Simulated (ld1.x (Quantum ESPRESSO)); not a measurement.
# A TM potential for Eu, from input to tests

Aim: build the potential from the settings below, then test how well it stands in for the atom: other configurations, scattering, ghost states and the plane-wave cutoff that it needs.

Method: ld1.x (Quantum ESPRESSO) 7.5, PBEsol, scalar-relativistic.

**1. Settings**

Typed settings, in words:

```json
{"element": "europium (Eu, Z = 63)", "type": "norm-conserving Troullier–Martins (Kleinman–Bylander form)", "frozen core": "[Xe]", "valence charge": "9", "reference configuration": "4f7 5d0 6s0 6p0 (charge +2)", "partial waves": "6s (bound, empty): rc 3.00 bohr; 6p (bound, empty): rc 3.70 bohr; 5d (bound, empty): rc 2.85 bohr; 4f (bound): rc 1.25 bohr", "local potential": "all-electron potential smoothed inside 1.80 bohr (lloc = -1)", "core correction": "not asked for"}
```

The outer shells as boxes (Hund's rule for the drawing; the calculation is spin-unpolarised):

```
[Xe] core
4f [↑ ][↑ ][↑ ][↑ ][↑ ][↑ ][↑ ]
5d [  ][  ][  ][  ][  ]
6s [  ]
6p [  ][  ][  ]
```

An earlier all-electron run gives the scale for the radii.

All-electron outer shells of the reference configuration (PBEsol, scalar-relativistic, ld1.x):

```
shell  level (eV)  outermost node (bohr)  outermost maximum (bohr)
   5s      -58.27                   0.67                      1.23
   5p      -37.29                   0.72                      1.41
   4f      -16.18                      –                      0.60
   6s      -13.79                   1.64                      3.18
   5d      -13.56                   0.82                      2.00
   6p       -9.74                   1.95                      3.88
```

**2. The generation run**

File Eu.in:

```
 &input
   title='Eu', zed=63., rel=1, dft='PBESOL', iswitch=3,
   config='[Xe] 4f7 5d0 6s0 6p0',
   nld=4, rlderiv=4.00, eminld=-3.0, emaxld=5.0, deld=0.02
 /
 &inputp
   pseudotype=2, tm=.true., lloc=-1, rcloc=1.80,
   nlcc=.false.,
   file_pseudopw='Eu.UPF', file_wfcaegen='ae.wfc', file_wfcncgen='nc.wfc', file_beta='beta', file_chi='chi'
 /
4
6S  1  0   0.00   0.00  3.00  3.00  0.0
6P  2  1   0.00   0.00  3.70  3.70  0.0
5D  3  2   0.00   0.00  2.85  2.85  0.0
4F  4  3   7.00   0.00  1.25  1.25  0.0
 &test
   configts(1)='4f7 5d0 6s0 6p0'
 /
```

Started as:

```sh
$ ld1.x < Eu.in > Eu.out
```

The output, Eu.out (without the banner and most projector matrices):

```text
     Program LD1 v.7.5
     --------------------------- All-electron run ----------------------------

     Eu
     scalar relativistic calculation

     atomic number is 63.00
     dft =PBESOL   lsd =0 sic =0 latt =0  beta=0.20 tr2=1.0E-14
     Exchange-correlation= PBESOL
                           (   1   4  10   8   0   0   0)
     mesh =1261 r(mesh) = 100.16965 a.u. xmin = -7.00 dx = 0.01250
     1 Ry =  13.60569312 eV, c = 137.03599908

     n l     nl                  e(Ry)          e(Ha)          e(eV)
     1 0     1S 1( 2.00)     -3554.7241     -1777.3620    -48364.4849
     2 0     2S 1( 2.00)      -584.5768      -292.2884     -7953.5728
     2 1     2P 1( 6.00)      -520.9918      -260.4959     -7088.4549
     3 0     3S 1( 2.00)      -129.3851       -64.6925     -1760.3737
     3 1     3P 1( 6.00)      -109.6005       -54.8002     -1491.1907
     4 0     4S 1( 2.00)       -26.4559       -13.2279      -359.9503
     4 1     4P 1( 6.00)       -19.9484        -9.9742      -271.4116
     3 2     3D 1(10.00)       -83.1440       -41.5720     -1131.2317
     5 0     5S 1( 2.00)        -4.2828        -2.1414       -58.2707
     5 1     5P 1( 6.00)        -2.7407        -1.3703       -37.2885
     4 2     4D 1(10.00)       -10.8865        -5.4432      -148.1182
     4 3     4F 1( 7.00)        -1.1889        -0.5944       -16.1756
     5 2     5D 1( 0.00)        -0.9966        -0.4983       -13.5591
     6 0     6S 1( 0.00)        -1.0137        -0.5069       -13.7921
     6 1     6P 1( 0.00)        -0.7159        -0.3579        -9.7401

     final scf error:  6.2E-16 reached in  26 iterations

     Etot =  -21679.348672 Ry,  -10839.674336 Ha, -294962.565144 eV

     Ekin =   23226.000392 Ry,   11613.000196 Ha,  316005.833810 eV
     Encl =  -52792.062513 Ry,  -26396.031257 Ha, -718272.601886 eV
     Eh   =    8362.607807 Ry,    4181.303903 Ha,  113779.075525 eV
     Exc  =    -475.894358 Ry,    -237.947179 Ha,   -6474.872592 eV

     normalization and overlap integrals

     s(1S/1S) =  1.000000  <r> =   0.0223  <r2> =    0.0007  r(max) =   0.0142
     s(2S/2S) =  1.000000  <r> =   0.0951  <r2> =    0.0107  r(max) =   0.0806
     s(2P/2P) =  1.000000  <r> =   0.0839  <r2> =    0.0086  r(max) =   0.0652
     s(3S/3S) =  1.000000  <r> =   0.2497  <r2> =    0.0712  r(max) =   0.2304
     s(3P/3P) =  1.000000  <r> =   0.2481  <r2> =    0.0713  r(max) =   0.2247
     s(4S/4S) =  1.000000  <r> =   0.5662  <r2> =    0.3619  r(max) =   0.5256
     s(4P/4P) =  1.000000  <r> =   0.5996  <r2> =    0.4091  r(max) =   0.5526
     s(3D/3D) =  1.000000  <r> =   0.2260  <r2> =    0.0600  r(max) =   0.1839
     s(5S/5S) =  1.000000  <r> =   1.3786  <r2> =    2.1381  r(max) =   1.2298
     s(5P/5P) =  1.000000  <r> =   1.6155  <r2> =    2.9604  r(max) =   1.4111
     s(4D/4D) =  1.000000  <r> =   0.6545  <r2> =    0.4974  r(max) =   0.5737
     s(4F/4F) =  1.000000  <r> =   0.9549  <r2> =    1.2342  r(max) =   0.5956
     s(5D/5D) =  1.000000  <r> =   2.5072  <r2> =    7.3428  r(max) =   2.0024
     s(6S/6S) =  1.000000  <r> =   3.5172  <r2> =   13.8256  r(max) =   3.1799
     s(6P/6P) =  1.000000  <r> =   4.3197  <r2> =   20.8859  r(max) =   3.8840

     ------------------------ End of All-electron run ------------------------

     --------------------- Generating NC pseudopotential ---------------------

      Generating local potential from pseudized AE potential:
      Matching radius rcloc =   1.8000

      Local pseudo, rcloc= 1.789 Estimated cut-off energy=     7.44 Ry

      Wfc   6S  rcut= 3.025  Using Troullier-Martins method

      Wfc   6P  rcut= 3.695  Using Troullier-Martins method

      Wfc   5D  rcut= 2.877  Using Troullier-Martins method

      Wfc   4F  rcut= 1.261  Using Troullier-Martins method

     ------------------- End of pseudopotential generation -------------------

     [... the all-electron block is printed once more ...]


     Computing logarithmic derivative in   4.00737
     Computing logarithmic derivative in   4.00737
     Computing the partial wave expansion
     R is outside the sphere for l=    0 j= 0.00
     R is outside the sphere for l=    1 j= 0.00
     R is outside the sphere for l=    2 j= 0.00
     R is outside the sphere for l=    3 j= 0.00

     ---------------------- Testing the pseudopotential ----------------------

     Eu
     scalar relativistic calculation

     atomic number is 63.00   valence charge is  9.00
     dft =PBESOL   lsd =0 sic =0 latt =0  beta=0.20 tr2=1.0E-14
     mesh =1261 r(mesh) = 100.16965 xmin = -7.00 dx = 0.01250

     n l     nl             e AE (Ry)        e PS (Ry)    De AE-PS (Ry)
     4 3     4F   1( 7.00)       -1.18888       -1.18886       -0.00002
     3 2     5D   1( 0.00)       -0.99657       -0.99657        0.00000
     1 0     6S   1( 0.00)       -1.01370       -1.01370        0.00000
     2 1     6P   1( 0.00)       -0.71589       -0.71589       -0.00000

     eps = 1.4E-17  iter =  8

     Etot =  -21679.348672 Ry,  -10839.674336 Ha, -294962.565144 eV
     Etotps =   -52.014399 Ry,     -26.007199 Ha,    -707.691946 eV

     Ekin =     187.709330 Ry,      93.854665 Ha,    2553.915540 eV
     Encl =    -155.976144 Ry,     -77.988072 Ha,   -2122.163547 eV
     Ehrt =      46.708072 Ry,      23.354036 Ha,     635.495695 eV
     Ecxc =     -10.028589 Ry,      -5.014294 Ha,    -136.445900 eV
     Epseu=    -120.427068 Ry,     -60.213534 Ha,   -1638.493734 eV

     ---------------------- End of pseudopotential test ----------------------
```

It took 4.2 s on 1 thread of Neoverse-N1, shared host. This counts the later configuration tests of the new file too.

All-electron and pseudo partial waves u(r) = r·R(r), from the program's wave files:

| r (bohr) | 4f AE | 4f PS | 6p AE | 6p PS |
| --- | --- | --- | --- | --- |
| 0.185 | 0.2965 | 0.0587 | -0.1114 | 0.0021 |
| 0.370 | 0.8327 | 0.5408 | 0.1192 | 0.0085 |
| 0.555 | 1.0254 | 1.0959 | 0.1342 | 0.0190 |
| 0.740 | 0.9846 | 1.1151 | -0.0366 | 0.0335 |
| 0.925 | 0.8654 | 0.9008 | -0.1943 | 0.0520 |
| 1.110 | 0.7363 | 0.7376 | -0.2747 | 0.0741 |
| 1.295 | 0.6194 | 0.6194 | -0.2805 | 0.0998 |
| 1.480 | 0.5194 | 0.5194 | -0.2322 | 0.1289 |
| 1.665 | 0.4356 | 0.4356 | -0.1508 | 0.1613 |
| 1.850 | 0.3658 | 0.3658 | -0.0528 | 0.1969 |
| 2.035 | 0.3078 | 0.3078 | 0.0500 | 0.2357 |
| 2.220 | 0.2595 | 0.2595 | 0.1496 | 0.2773 |
| 2.405 | 0.2190 | 0.2190 | 0.2412 | 0.3214 |
| 2.590 | 0.1851 | 0.1851 | 0.3219 | 0.3669 |
| 2.775 | 0.1567 | 0.1567 | 0.3906 | 0.4123 |
| 2.960 | 0.1329 | 0.1329 | 0.4469 | 0.4554 |
| 3.145 | 0.1128 | 0.1128 | 0.4913 | 0.4936 |
| 3.330 | 0.0959 | 0.0959 | 0.5243 | 0.5246 |
| 3.515 | 0.0815 | 0.0815 | 0.5468 | 0.5468 |
| 3.700 | 0.0694 | 0.0694 | 0.5597 | 0.5597 |
| 3.885 | 0.0590 | 0.0590 | 0.5642 | 0.5642 |
| 4.070 | 0.0502 | 0.0502 | 0.5613 | 0.5613 |
| 4.255 | 0.0426 | 0.0426 | 0.5523 | 0.5523 |
| 4.440 | 0.0362 | 0.0362 | 0.5383 | 0.5383 |
| 4.625 | 0.0307 | 0.0307 | 0.5203 | 0.5203 |
| 4.810 | 0.0261 | 0.0261 | 0.4992 | 0.4992 |

**3. Configuration tests**

File Eu.test.in:

```
 &input
   title='Eu', zed=63., rel=1, dft='PBESOL', iswitch=2,
   config='[Xe] 4f7 5d0 6s0 6p0'
 /
 &test
   file_pseudo='Eu.UPF', nconf=8,
   configts(1)='4f7 5d0 6s0 6p0',
   configts(2)='4f7 5d0 6s2 6p0',
   configts(3)='4f7 5d0 6s1 6p0',
   configts(4)='4f6 5d0 6s0 6p0',
   configts(5)='4f7 5d0 6s1 6p1',
   configts(6)='4f7 5d1 6s1 6p0',
   configts(7)='4f7 5d1 6s0 6p0',
   configts(8)='4f8 5d0 6s0 6p0'
 /
```

Started as:

```sh
$ ld1.x < Eu.test.in > Eu.test.out
```

Eu.test.out, the pseudopotential blocks, each with the warnings that came before it:

```text
     ---------------------- Testing the pseudopotential ----------------------

     Eu
     scalar relativistic calculation

     atomic number is 63.00   valence charge is  9.00
     dft =PBESOL   lsd =0 sic =0 latt =0  beta=0.20 tr2=1.0E-14
     mesh =1261 r(mesh) = 100.16965 xmin = -7.00 dx = 0.01250

     n l     nl             e AE (Ry)        e PS (Ry)    De AE-PS (Ry)
     4 3     4F   1( 7.00)       -1.18888       -1.18886       -0.00002
     3 2     5D   1( 0.00)       -0.99657       -0.99657        0.00000
     1 0     6S   1( 0.00)       -1.01370       -1.01370        0.00000
     2 1     6P   1( 0.00)       -0.71589       -0.71589        0.00000

     eps = 2.7E-15  iter =  6

     Etot =  -21679.348672 Ry,  -10839.674336 Ha, -294962.565144 eV
     Etotps =   -52.014399 Ry,     -26.007199 Ha,    -707.691945 eV

     Ekin =     187.709330 Ry,      93.854665 Ha,    2553.915534 eV
     Encl =    -155.976144 Ry,     -77.988072 Ha,   -2122.163544 eV
     Ehrt =      46.708072 Ry,      23.354036 Ha,     635.495693 eV
     Ecxc =     -10.028589 Ry,      -5.014294 Ha,    -136.445900 eV
     Epseu=    -120.427068 Ry,     -60.213534 Ha,   -1638.493728 eV

     ---------------------- End of pseudopotential test ----------------------

     Warning: convergence not achieved
     ---------------------- Testing the pseudopotential ----------------------

     Eu
     [...]
     n l     nl             e AE (Ry)        e PS (Ry)    De AE-PS (Ry)
     4 3     4F   1( 7.00)       -0.20258       -0.20318        0.00060
     3 2     5D   1( 0.00)       -0.11575       -0.13368        0.01793  !
     1 0     6S   1( 2.00)       -0.26760       -0.29388        0.02629  !
     2 1     6P   1( 0.00)       -0.08668       -0.09631        0.00964  !

     eps = 1.6E-11  iter =201

     Etot =  -21680.610364 Ry,  -10840.305182 Ha, -294979.731335 eV
     Etotps =   -53.335297 Ry,     -26.667649 Ha,    -725.663684 eV
     dEtot_ae =      -1.261692 Ry
     dEtot_ps =      -1.320898 Ry,   Delta E=       0.059207 Ry

     [...]
     ---------------------- End of pseudopotential test ----------------------

     Warning: convergence not achieved
     ---------------------- Testing the pseudopotential ----------------------

     Eu
     [...]
     n l     nl             e AE (Ry)        e PS (Ry)    De AE-PS (Ry)
     4 3     4F   1( 7.00)       -0.65801       -0.66719        0.00919  !
     3 2     5D   1( 0.00)       -0.52492       -0.55029        0.02537  !
     1 0     6S   1( 1.00)       -0.62627       -0.66365        0.03738  !
     2 1     6P   1( 0.00)       -0.38991       -0.41537        0.02547  !

     eps = 9.6E-11  iter =201

     Etot =  -21680.166761 Ry,  -10840.083381 Ha, -294973.695806 eV
     Etotps =   -52.858645 Ry,     -26.429322 Ha,    -719.178496 eV
     dEtot_ae =      -0.818089 Ry
     dEtot_ps =      -0.844246 Ry,   Delta E=       0.026157 Ry

     [...]
     ---------------------- End of pseudopotential test ----------------------

     Warning: n=1, l=0 expected 0 nodes, found 1
     Warning: n=2, l=1 expected 0 nodes, found 1
     Warning: n=4, l=3 expected 0 nodes, found 1
     ---------------------- Testing the pseudopotential ----------------------

     Eu
     [...]
     n l     nl             e AE (Ry)        e PS (Ry)    De AE-PS (Ry)
     4 3     4F   1( 6.00)       -2.43627       -2.62179        0.18552  !
     3 2     5D   1( 0.00)       -1.80325       -1.82310        0.01985  !
     1 0     6S   1( 0.00)       -1.62093       -1.62093        0.00000
     2 1     6P   1( 0.00)       -1.23618       -1.52976        0.29358  !

     eps = 1.3E-16  iter =  9

     Etot =  -21677.552238 Ry,  -10838.776119 Ha, -294938.123406 eV
     Etotps =   -50.138745 Ry,     -25.069372 Ha,    -682.172378 eV
     dEtot_ae =       1.796435 Ry
     dEtot_ps =       1.875654 Ry,   Delta E=      -0.079219 Ry

     [...]
     ---------------------- End of pseudopotential test ----------------------

     Warning: convergence not achieved
     ---------------------- Testing the pseudopotential ----------------------

     Eu
     [...]
     n l     nl             e AE (Ry)        e PS (Ry)    De AE-PS (Ry)
     4 3     4F   1( 7.00)       -0.29955       -0.29681       -0.00273
     3 2     5D   1( 0.00)       -0.18776       -0.20008        0.01232  !
     1 0     6S   1( 1.00)       -0.32070       -0.34404        0.02334  !
     2 1     6P   1( 1.00)       -0.13123       -0.14056        0.00933  !

     eps = 1.1E-10  iter =201

     Etot =  -21680.425224 Ry,  -10840.212612 Ha, -294977.212378 eV
     Etotps =   -53.134637 Ry,     -26.567318 Ha,    -722.933562 eV
     dEtot_ae =      -1.076552 Ry
     dEtot_ps =      -1.120238 Ry,   Delta E=       0.043686 Ry

     [...]
     ---------------------- End of pseudopotential test ----------------------

     Warning: convergence not achieved
     ---------------------- Testing the pseudopotential ----------------------

     Eu
     [...]
     n l     nl             e AE (Ry)        e PS (Ry)    De AE-PS (Ry)
     4 3     4F   1( 7.00)       -0.13206       -0.12036       -0.01170  !
     3 2     5D   1( 1.00)       -0.07840       -0.09666        0.01826  !
     1 0     6S   1( 1.00)       -0.24324       -0.26703        0.02379  !
     2 1     6P   1( 0.00)       -0.07754       -0.08372        0.00618  !

     eps = 5.8E-10  iter =201

     Etot =  -21680.451232 Ry,  -10840.225616 Ha, -294977.566225 eV
     Etotps =   -53.169478 Ry,     -26.584739 Ha,    -723.407607 eV
     dEtot_ae =      -1.102559 Ry
     dEtot_ps =      -1.155080 Ry,   Delta E=       0.052521 Ry

     [...]
     ---------------------- End of pseudopotential test ----------------------

     BEWARE! Errors in PS-KS equations
     ---------------------- Testing the pseudopotential ----------------------

     Eu
     [...]
     n l     nl             e AE (Ry)        e PS (Ry)    De AE-PS (Ry)
     4 3     4F   1( 7.00)       -0.52805       -0.52724       -0.00082
     3 2     5D   1( 1.00)       -0.43589       -0.46902        0.03313  !
     1 0     6S   1( 0.00)       -0.56071       -0.59280        0.03209  !
     2 1     6P   1( 0.00)       -0.34090       -0.35989        0.01899  !

     eps = 2.3E-15  iter = 12

     Etot =  -21680.053301 Ry,  -10840.026651 Ha, -294972.152106 eV
     Etotps =   -52.739848 Ry,     -26.369924 Ha,    -717.562181 eV
     dEtot_ae =      -0.704629 Ry
     dEtot_ps =      -0.725449 Ry,   Delta E=       0.020820 Ry

     [...]
     ---------------------- End of pseudopotential test ----------------------

     BEWARE! Errors in PS-KS equations
     Warning: n=3, l=2 expected 0 nodes, found 2
     ---------------------- Testing the pseudopotential ----------------------

     Eu
     [...]
     n l     nl             e AE (Ry)        e PS (Ry)    De AE-PS (Ry)
     4 3     4F   1( 8.00)       -0.24853       -0.00000       -0.24853  !
     3 2     5D   1( 0.00)       -0.36548       -0.36548        0.00000
     1 0     6S   1( 0.00)       -0.51849       -0.51849        0.00000
     2 1     6P   1( 0.00)       -0.31457       -0.31457        0.00000

     eps = 1.3E-16  iter = 37

     Etot =  -21680.032745 Ry,  -10840.016373 Ha, -294971.872427 eV
     Etotps =    -0.000000 Ry,      -0.000000 Ha,      -0.000003 eV
     dEtot_ae =      -0.684073 Ry
     dEtot_ps =      52.014398 Ry,   Delta E=     -52.698471 Ry

     [...]
     ---------------------- End of pseudopotential test ----------------------
```

2 tests gave no usable energy difference (4f7 5d1 6s0 6p0; 4f8 5d0 6s0 6p0).

Energies count from the reference configuration 4f7 5d0 6s0 6p0; the error is all-electron less pseudo. A star marks tests that logged a warning.

| valence configuration | charge | ΔE all-electron (eV) | error AE − PS (meV) |
| --- | --- | --- | --- |
| 4f7 5d0 6s2 6p0 * | 0 | -17.166 | +806 |
| 4f7 5d0 6s1 6p0 * | +1 | -11.131 | +356 |
| 4f6 5d0 6s0 6p0 * | +3 | 24.442 | -1078 |
| 4f7 5d0 6s1 6p1 * | 0 | -14.647 | +594 |
| 4f7 5d1 6s1 6p0 * | 0 | -15.001 | +715 |

**4. Logarithmic derivatives**

Taken from the files of the generation run. The phase is arctan(r·u′/u) with u = r·R, unwrapped, with energies in Ry. A pole is an energy at which the radial function vanishes at the test radius. The pseudo phase is shifted by a multiple of π to meet the all-electron one at the reference energy. Levels narrower than the energy grid can be missing from the poles. The last column is the largest difference on the grid between −1 and +1 Ry.

```tsv
channel	radius (bohr)	reference (Ry)	poles AE	poles PS	window around the reference with phases within 0.05 rad (Ry)	largest difference near zero (rad)
s	4.01	-1.01	-0.35, 3.47	-0.40, 0.92, 4.55	below -0.1	2.742
p	4.01	-0.72	-2.73, 0.39, 4.43	0.24, 2.55	-2.7 to 0.4	0.144
d	4.01	-1.00	-0.83, 1.81	-0.83, 1.77	below 3.1	0.031
f	4.01	-1.19	-1.19, 0.95, 3.99	-1.19, 0.99, 4.26	below 1.8	0.040
```

Phases (rad) along the scan:

| E (Ry) | s AE | s PS | d AE | d PS |
| --- | --- | --- | --- | --- |
| -3.00 | 1.380 | 1.379 | 1.401 | 1.401 |
| -2.52 | 1.345 | 1.343 | 1.377 | 1.377 |
| -2.04 | 1.276 | 1.274 | 1.337 | 1.337 |
| -1.56 | 1.077 | 1.071 | 1.243 | 1.243 |
| -1.08 | -0.609 | -0.610 | -0.270 | -0.270 |
| -0.60 | -1.476 | -1.484 | -1.732 | -1.732 |
| -0.12 | -1.632 | -1.671 | -2.005 | -2.007 |
| 0.36 | -1.742 | -2.363 | -3.368 | -3.399 |
| 0.84 | -1.938 | -4.680 | -4.441 | -4.449 |
| 1.32 | -3.024 | -4.828 | -4.627 | -4.632 |
| 1.80 | -4.356 | -5.013 | -4.711 | -4.716 |
| 2.28 | -4.566 | -6.090 | -4.774 | -4.783 |
| 2.76 | -4.646 | -7.517 | -4.849 | -4.869 |
| 3.24 | -4.694 | -7.712 | -5.007 | -5.092 |
| 3.72 | -4.731 | -7.785 | -6.047 | -6.895 |
| 4.20 | -4.767 | -7.829 | -7.527 | -7.630 |
| 4.68 | -4.811 | -7.862 | -7.715 | -7.754 |

**5. Plane-wave convergence, by spherical Bessel functions**

A separate test, outside the generator: the pseudo-atom's Hamiltonian at the reference potential is diagonalised in spherical Bessel functions j_l(qr) that vanish at 20 bohr, with q² up to the cutoff.

All-electron valence levels (Ry): 6s -1.0137, 6p -0.7159, 5d -0.9966, 4f -1.1889. The lowest levels of each channel (Ry) by cutoff; the last column sums, over occupied levels, occupation times the distance from the level at 400 Ry. A positive value at high cutoff is not a bound level.

| cutoff (Ry) | s #1 | s #2 | p #1 | p #2 | d #1 | f #1 | Σ f·Δε (mRy) |
| --- | --- | --- | --- | --- | --- | --- | --- |
| 8 | -5.6888 | -1.0126 | -1.6217 | -0.7157 | -0.9482 | -0.2948 | 6258.4 |
| 15 | -6.8491 | -1.0135 | -2.7996 | -0.7159 | -0.9945 | -0.2974 | 6240.4 |
| 25 | -7.1268 | -1.0137 | -3.1105 | -0.7159 | -0.9966 | -0.2983 | 6233.8 |
| 40 | -7.1662 | -1.0137 | -3.1548 | -0.7159 | -0.9966 | -0.2990 | 6229.2 |
| 55 | -7.1671 | -1.0137 | -3.1569 | -0.7159 | -0.9966 | -0.2998 | 6223.4 |
| 90 | -7.1671 | -1.0137 | -3.1570 | -0.7159 | -0.9966 | -0.3091 | 6158.5 |
| 120 | -7.1671 | -1.0137 | -3.1570 | -0.7159 | -0.9966 | -0.6599 | 3702.7 |
| 180 | -7.1671 | -1.0137 | -3.1570 | -0.7159 | -0.9966 | -1.1619 | 188.5 |
| 230 | -7.1671 | -1.0137 | -3.1570 | -0.7159 | -0.9966 | -1.1881 | 5.3 |
| 260 | -7.1671 | -1.0137 | -3.1570 | -0.7159 | -0.9966 | -1.1885 | 2.3 |
| 400 | -7.1671 | -1.0137 | -3.1570 | -0.7159 | -0.9966 | -1.1889 | 0.0 |

The sum stays within 10 mRy from 230 Ry and within 1 mRy only somewhere over 300 Ry. The sum leaves out empty levels, which can need more. Ghost test: ghost states, bound below the all-electron valence or empty levels of the same l: s at -97.5 eV, p at -43.0 eV.

**6. Summary of results**

| quantity | value |
| --- | --- |
| cutoffs for 10 and 1 mRy, occupied levels | 230 Ry and over 300 Ry |
| bound ghosts | s at -97.51 eV, p at -42.95 eV |
| largest test error (AE − PS) | -1078 meV, for 4f6 5d0 6s0 6p0 (one of 7 tests with a warning) (2 tests unsolved) |
| largest phase difference near zero energy, channels read | 2.742 rad |

It has a bound ghost (s, p), a state that the atom doesn't have, and that rules the file out. The worst unpolarised test, 4f6 5d0 6s0 6p0, is off by 1078 meV on 24.4 eV; by total energies transferability rates as poor. Of the tests 2 gave no usable energy difference, which is a warning in itself. The potential is very hard: the looser tolerance needs 230 Ry. The tighter tolerance needs over 300 Ry, and converged work needs a cutoff nearer that. Near zero energy the largest phase difference among the channels read is 2.74 rad, in the s channel. The pseudo curves have a pole with no partner nearby in the atom's: s at 0.92 Ry. At positive energy that is a spurious or a displaced resonance.
